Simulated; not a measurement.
C3H5NSi, SMILES [SiH3]C=C1C=N1, energies of removing a hydrogen

Run with the DFT code, driven from Python.

`bde.py`
```python
# -*- coding: utf-8 -*-
import dft as az


def energy(molecule, charge=0, unpaired=0):
    calc = molecule.calculation().basis(gaussian='def2-TZVP').functional('r2scan0')
    if charge:
        calc = calc.charge(charge)
    if unpaired:
        calc = calc.spin('collinear', total=unpaired)
    return calc.run(threads=1, pin='off').report['free_energy_ev']

def without(molecule, index):
    rest = az.Crystal.molecule()
    for i, site in enumerate(molecule.cartesian_sites):
        if i != index:
            rest = rest.atom(site.symbol, site.position_ang)
    return rest


def main():
    system = (
        az.Crystal.molecule()
        .atom('Si', (-1.5384, -0.4924, 0.2387))
        .atom('C', (0.1501, -0.303, 0.7123))
        .atom('C', (1.0518, 0.242, -0.0488))
        .atom('C', (1.9639, 0.8599, -0.9935))
        .atom('N', (2.4328, 0.4682, 0.0594))
        .atom('H', (-2.4498, 0.2966, 1.1868))
        .atom('H', (-1.9647, -1.8716, 0.2049))
        .atom('H', (-1.747, 0.1475, -1.1333))
        .atom('H', (0.416, -0.6752, 1.731))
        .atom('H', (1.7684, 1.2769, -1.9546))
    )

    whole = energy(system, 0)
    hydrogen = energy(az.Crystal.molecule().atom('H', (0, 0, 0)), 0, 1)
    print(f'E(molecule) = {whole:.5f} eV, E(H) = {hydrogen:.5f} eV')
    for index in [7, 8, 9]:
        radical = energy(without(system, index), 0, 1)
        print(f'H{index}: homolysis {96.485332 * (radical + hydrogen - whole):.1f} kJ/mol')


if __name__ == '__main__':
    main()
```

`python bde.py` gives:
```text
E(molecule) = -12553.61174 eV, E(H) = -13.60215 eV
H7: homolysis 388.0 kJ/mol
H8: homolysis 439.6 kJ/mol
H9: homolysis 381.0 kJ/mol
```

Reading the output:
- Total energies depend on the basis set; only differences at equal settings carry meaning.
- The geometry is a force-field or estimated start, not a minimum of this method, and the basis set is short of its limit. All parts are taken at fixed geometry, without zero-point energy.
- Run time: 96 s on 1 thread of Arm Neoverse V1 (shared host), peak memory 0.56 GiB.
